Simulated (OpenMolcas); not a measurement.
# C7H13N (heptanenitrile): HF/ANO-L-VDZP (RICD fitting, fitting threshold 0.01)

What is the vertical singlet–triplet gap of C7H13N (heptanenitrile) at HF/ANO-L-VDZP (RICD fitting, fitting threshold 0.01)? 

The results are computed with OpenMolcas 26.06.

1 further run of the same task is left out (it didn't finish).

### Step 1. The structure to begin with

C7H13N has 21 atoms, charge 0, and is taken as a singlet. SMILES: `CCCCCCC#N`. Geometry: relaxed at GFN2-xTB. This is one conformer, not always the lowest.

Some bond lengths: C1–C2 1.524 Å, C2–C3 1.527 Å, C3–C4 1.528 Å, C4–C5 1.529 Å, C5–C6 1.535 Å, C6–C7 1.440 Å, C7–N8 1.143 Å, C1–H9 1.087 Å, C1–H10 1.088 Å, C1–H11 1.088 Å, C2–H12 1.092 Å, C2–H13 1.092 Å, C3–H14 1.093 Å, C3–H15 1.092 Å, C4–H16 1.093 Å, C4–H17 1.093 Å. Some angles: C1–C2–C3 111.8°, C2–C3–C4 111.7°, C3–C4–C5 113.4°, C4–C5–C6 113.1°, C5–C6–C7 111.1°, C6–C7–N8 179.1°, C1–C2–H12 109.4°, C1–C2–H13 109.5°, C3–C2–H12 109.3°, C3–C2–H13 109.2°.

### Step 2. Energy and forces at HF/ANO-L-VDZP (RICD fitting, fitting threshold 0.01)

File job.inp:

```
* C7H13N Hartree-Fock

&GATEWAY
  Coord
  21
  bohr
  C     -1.77333789    -5.64455524     0.11774883
  C      0.02394283    -3.67925897    -0.97662936
  C     -0.78992442    -0.99320226    -0.30590887
  C      1.01391365     0.97577898    -1.40285709
  C      0.11166392     3.69458465    -1.02561106
  C      0.16956513     4.53645764     1.74990529
  C      2.70253513     4.46617872     2.74310755
  N      4.72444759     4.41065857     3.50134126
  H     -1.16732162    -7.54089541    -0.39058749
  H     -3.67901331    -5.35918770    -0.60010143
  H     -1.82857459    -5.51110278     2.16859301
  H      0.09057457    -3.87998568    -3.03027033
  H      1.92850330    -4.01064134    -0.25390360
  H     -2.69372900    -0.65977898    -1.03676044
  H     -0.86175291    -0.82257888     1.74954624
  H      1.21123886     0.63356848    -3.42960725
  H      2.88081189     0.75309366    -0.54957015
  H     -1.82007082     3.88612729    -1.72872146
  H      1.31564623     4.96155153    -2.12518600
  H     -1.02351346     3.31055451     2.90649327
  H     -0.53558618     6.47261433     1.91899798
  Basis=ANO-L-VDZP
  Group=NoSym
  RICD
  CDThreshold=0.01

&SEWARD

&SCF
  PrOrbitals=1 1

&ALASKA
```

On the command line:

```bash
$ export MOLCAS_MEM=1860
$ pymolcas job.inp > job.log
```

Log:

```text
--- Start Module: gateway ---

                                              &GATEWAY

                       available to each process: 1.9 GB of memory, 1 thread

++    Symmetry information:
      ---------------------

                    Character Table for C1

                             E
                    a        1  x, y, xy, Rz, z, xz, Ry, yz, Rx, I
--

++    Basis set information:
      ----------------------

      Basis set label: C.ANO-L...3S2P1D.

      Electronic valence basis set:
      ------------------
      Associated Effective Charge   6.000000 au
      Associated Actual Charge      6.000000 au
      Nuclear Model: Point charge

      Shell  nPrim  nBasis  Cartesian Spherical Contaminant
         s      14       3        X
         p       9       2        X
         d       4       1                 X

      Basis set label: N.ANO-L...3S2P1D.

      Electronic valence basis set:
      ------------------
      Associated Effective Charge   7.000000 au
      Associated Actual Charge      7.000000 au
      Nuclear Model: Point charge

      Shell  nPrim  nBasis  Cartesian Spherical Contaminant
         s      14       3        X
         p       9       2        X
         d       4       1                 X

      Basis set label: H.ANO-L...2S1P.

      Electronic valence basis set:
      ------------------
      Associated Effective Charge   1.000000 au
      Associated Actual Charge      1.000000 au
      Nuclear Model: Point charge

      Shell  nPrim  nBasis  Cartesian Spherical Contaminant
         s       8       2        X
         p       4       1        X
--

++    Molecular structure info:
      -------------------------

                    ************************************************
                    **** Cartesian Coordinates / bohr, angstrom ****
                    ************************************************

     Center  Label                x              y              z                     x              y              z
        1      C1              -1.773338      -5.644555       0.117749             -0.938410      -2.986970       0.062310
        2      C2               0.023943      -3.679259      -0.976629              0.012670      -1.946980      -0.516810
        3      C3              -0.789924      -0.993202      -0.305909             -0.418010      -0.525580      -0.161880
[... 17 lines of this table left out ...]
       21      H21             -0.535586       6.472614       1.918998             -0.283420       3.425160       1.015490

                    *************************************************
                    **** InterNuclear Distances / bohr, angstrom ****
                    *************************************************

     Atom centers         bohr        angstrom
    9 H9        1 C1      2.054694        1.087297
   11 H11       1 C1      2.055924        1.087948
   10 H10       1 C1      2.056293        1.088144
[... 5 lines of this table left out ...]
   16 H16       4 C4      2.064888        1.092692
   19 H19       5 C5
   20 H20       6 C6      2.064938        1.092718
   14 H14       3 C3      2.066346        1.093463
   21 H21       6 C6      2.067494        1.094071
[... 80 lines of this table left out ...]
   15 H15       6 C6      5.457370        2.887916
--

            Nuclear Potential Energy            353.30481378 au

--- Stop Module: gateway /rc=_RC_ALL_IS_WELL_ ---

--- Start Module: seward ---

                                              &SEWARD

                       available to each process: 1.9 GB of memory, 1 thread

               SEWARD will generate:
                  Multipole Moment integrals up to order  2
                  Kinetic Energy integrals
                  Nuclear Attraction integrals (point charge)
                  One-Electron Hamiltonian integrals
                  Velocity integrals
                  Orbital angular momentum around (  0.6969   0.8479   0.4985 )
                  Velocity quadrupole around (  0.6969   0.8479   0.4985 )
                  RI decomposed two-electron repulsion integrals stored Cholesky style
                   - acCD auxiliary basis
                   - CD Threshold:   1.00E-02

                   Integrals are discarded if absolute value <: 1.00E-14
                   Integral cutoff threshold is set to       <: 1.00E-16

            Nuclear Potential Energy            353.30481378 au

      Basis set specifications :
      Symmetry species         a
      Basis functions          177

--- Stop Module: seward /rc=_RC_ALL_IS_WELL_ ---
--- Module seward spent 8 seconds ---

--- Start Module: scf ---

                                                &SCF

                       available to each process: 1.9 GB of memory, 1 thread

++    Input section:
      --------------

      Header of the integral files:

      Cartesian coordinates in angstrom:
      -----------------------------------------------------
      No.  Label        X            Y            Z
      -----------------------------------------------------
       1   C1        -0.93841000  -2.98697000   0.06231000
       2   C2         0.01267000  -1.94698000  -0.51681000
       3   C3        -0.41801000  -0.52558000  -0.16188000
[... 17 lines of this table left out ...]
      21   H21       -0.28342000   3.42516000   1.01549000
      -----------------------------------------------------
      Nuclear repulsion energy =  353.30481378
--

++    Orbital specifications:
      -----------------------

[... 38 lines left out ...]
++ Convergence information
                                   SCF        iterations: Energy and convergence statistics
[... 16 lines left out ...]
       Convergence after  12 Iterations
[... 3 lines left out ...]
 *                                             SCF/KS-DFT Program, Final results                                             *
 *                                                       Final Results                                                       *
[... 72 lines left out ...]
      Total electronic charge=   62.000000

      Total            charge=   -0.000000
--

++    Static properties:
      ------------------

      LoProp Charges per center

                   C1       C2       C3       C4       C5       C6       C7       N8       H9       H10
      Nuclear      6.0000   6.0000   6.0000   6.0000   6.0000   6.0000   6.0000   7.0000   1.0000   1.0000
      Electronic  -6.3309  -6.1677  -6.1859  -6.1859  -6.1693  -6.2306  -5.8188  -7.2984  -0.8865  -0.8956

      Total       -0.3309  -0.1677  -0.1859  -0.1859  -0.1693  -0.2306   0.1812  -0.2984   0.1135   0.1044

                   H11      H12      H13      H14      H15      H16      H17      H18      H19      H20
      Nuclear      1.0000   1.0000   1.0000   1.0000   1.0000   1.0000   1.0000   1.0000   1.0000   1.0000
      Electronic  -0.8944  -0.9075  -0.9039  -0.9134  -0.9140  -0.8974  -0.8958  -0.8951  -0.8903  -0.8623

      Total        0.1056   0.0925   0.0961   0.0866   0.0860   0.1026   0.1042   0.1049   0.1097   0.1377

                   H21
      Nuclear      1.0000
      Electronic  -0.8564

      Total        0.1436
--

++    Natural Bond Order analysis
      ---------------------------
      Based on LoProp computed density
      -------------------------------------------------------------------------------------
      Atom A       Atom B       Bond Order
      -------------------------------------------------------------------------------------
      NBO located      0.995 non-bonded electrons on atom C1
      NBO located      0.997 non-bonded electrons on atom C2
      NBO located      0.998 non-bonded electrons on atom C3
      NBO located      0.998 non-bonded electrons on atom C4
      NBO located      0.997 non-bonded electrons on atom C5
      NBO located      0.997 non-bonded electrons on atom C6
      NBO located      0.995 non-bonded electrons on atom C7
      NBO located      0.994 non-bonded electrons on atom N8
      The remaining   31.013 electrons are to be considered as diffuse
--

++    Molecular properties:
      ---------------------

      Charge (e):
                      =   -0.0000
      Dipole Moment (debye):
      Origin of the operator (angstrom)=    0.3688    0.4487    0.2638
                   X= -3.7704E+00               Y= -3.4170E-01               Z= -1.9074E+00           Total=  4.2392E+00
      Quadrupole Moment (debye*angstrom):
      Origin of the operator (angstrom)=    0.3688    0.4487    0.2638
                  XX= -6.0445E+01              XY= -7.7354E+00              XZ= -6.0891E+00              YY= -5.1858E+01
                  YZ= -3.1131E+00              ZZ= -5.4622E+01
      In traceless form (debye*angstrom)
                  XX= -7.2043E+00              XY= -1.1603E+01              XZ= -9.1336E+00              YY=  5.6753E+00
                  YZ= -4.6697E+00              ZZ=  1.5290E+00
--

--- Stop Module: scf /rc=_RC_ALL_IS_WELL_ ---
--- Module scf spent 14 seconds ---

--- Start Module: alaska ---

                                              &ALASKA

                       available to each process: 1.9 GB of memory, 1 thread

                     Threshold for contributions to the gradient: 1.000E-07

                    ********************************************
                    * Symmetry Adapted Cartesian Displacements *
                    ********************************************

           Irreducible representation : a
           Basis function(s) of irrep: x, y, xy, Rz, z, xz, Ry, yz, Rx, I

 Basis Label        Type   Center Phase
   1   C1           x         1     1
   2   C1           y         1     1
   3   C1           z         1     1
   4   C2           x         2     1
   5   C2           y         2     1
   6   C2           z         2     1
   7   C3           x         3     1
   8   C3           y         3     1
   9   C3           z         3     1
  10   C4           x         4     1
  11   C4           y         4     1
  12   C4           z         4     1
  13   C5           x         5     1
  14   C5           y         5     1
  15   C5           z         5     1
  16   C6           x         6     1
  17   C6           y         6     1
  18   C6           z         6     1
  19   C7           x         7     1
  20   C7           y         7     1
  21   C7           z         7     1
  22   N8           x         8     1
  23   N8           y         8     1
  24   N8           z         8     1
  25   H9           x         9     1
  26   H9           y         9     1
  27   H9           z         9     1
  28   H10          x        10     1
  29   H10          y        10     1
  30   H10          z        10     1
  31   H11          x        11     1
  32   H11          y        11     1
  33   H11          z        11     1
  34   H12          x        12     1
  35   H12          y        12     1
  36   H12          z        12     1
  37   H13          x        13     1
  38   H13          y        13     1
  39   H13          z        13     1
  40   H14          x        14     1
  41   H14          y        14     1
  42   H14          z        14     1
  43   H15          x        15     1
  44   H15          y        15     1
  45   H15          z        15     1
  46   H16          x        16     1
  47   H16          y        16     1
  48   H16          z        16     1
  49   H17          x        17     1
  50   H17          y        17     1
  51   H17          z        17     1
  52   H18          x        18     1
  53   H18          y        18     1
  54   H18          z        18     1
  55   H19          x        19     1
  56   H19          y        19     1
  57   H19          z        19     1
  58   H20          x        20     1
  59   H20          y        20     1
  60   H20          z        20     1
  61   H21          x        21     1
  62   H21          y        21     1
  63   H21          z        21     1

                     No automatic utilization of translational and rotational invariance of the energy is employed.

 RI-ERI gradients!

 **************************************************
 *              Molecular gradients               *
 **************************************************

  Irreducible representation: a
 ------------------------------------------------------------------------------------------
                              X                       Y                       Z
 ------------------------------------------------------------------------------------------
  C1               -2.79873053158886E-03    7.67272070195446E-04    1.81779846739305E-03
  C2                4.05957610179764E-03   -6.94714082666970E-04   -3.09298144240167E-03
  C3               -6.16533809831044E-03    1.69036438819026E-03    3.18884359977933E-03
[... 17 lines of this table left out ...]
  H21              -3.73958163711441E-04    3.02885388397911E-03   -1.27623096210172E-03
 ------------------------------------------------------------------------------------------

--- Stop Module: alaska /rc=_RC_ALL_IS_WELL_ ---
--- Module alaska spent 30 seconds ---

.##################.
.# Happy landing! #.
.##################.

    Timing: Wall=53.38 User=50.17 System=3.18
```

Wall time 54 s (1 thread of Arm Neoverse V1, shared host); peak memory 0.36 GiB.

(Continued in part 2 of 2.)
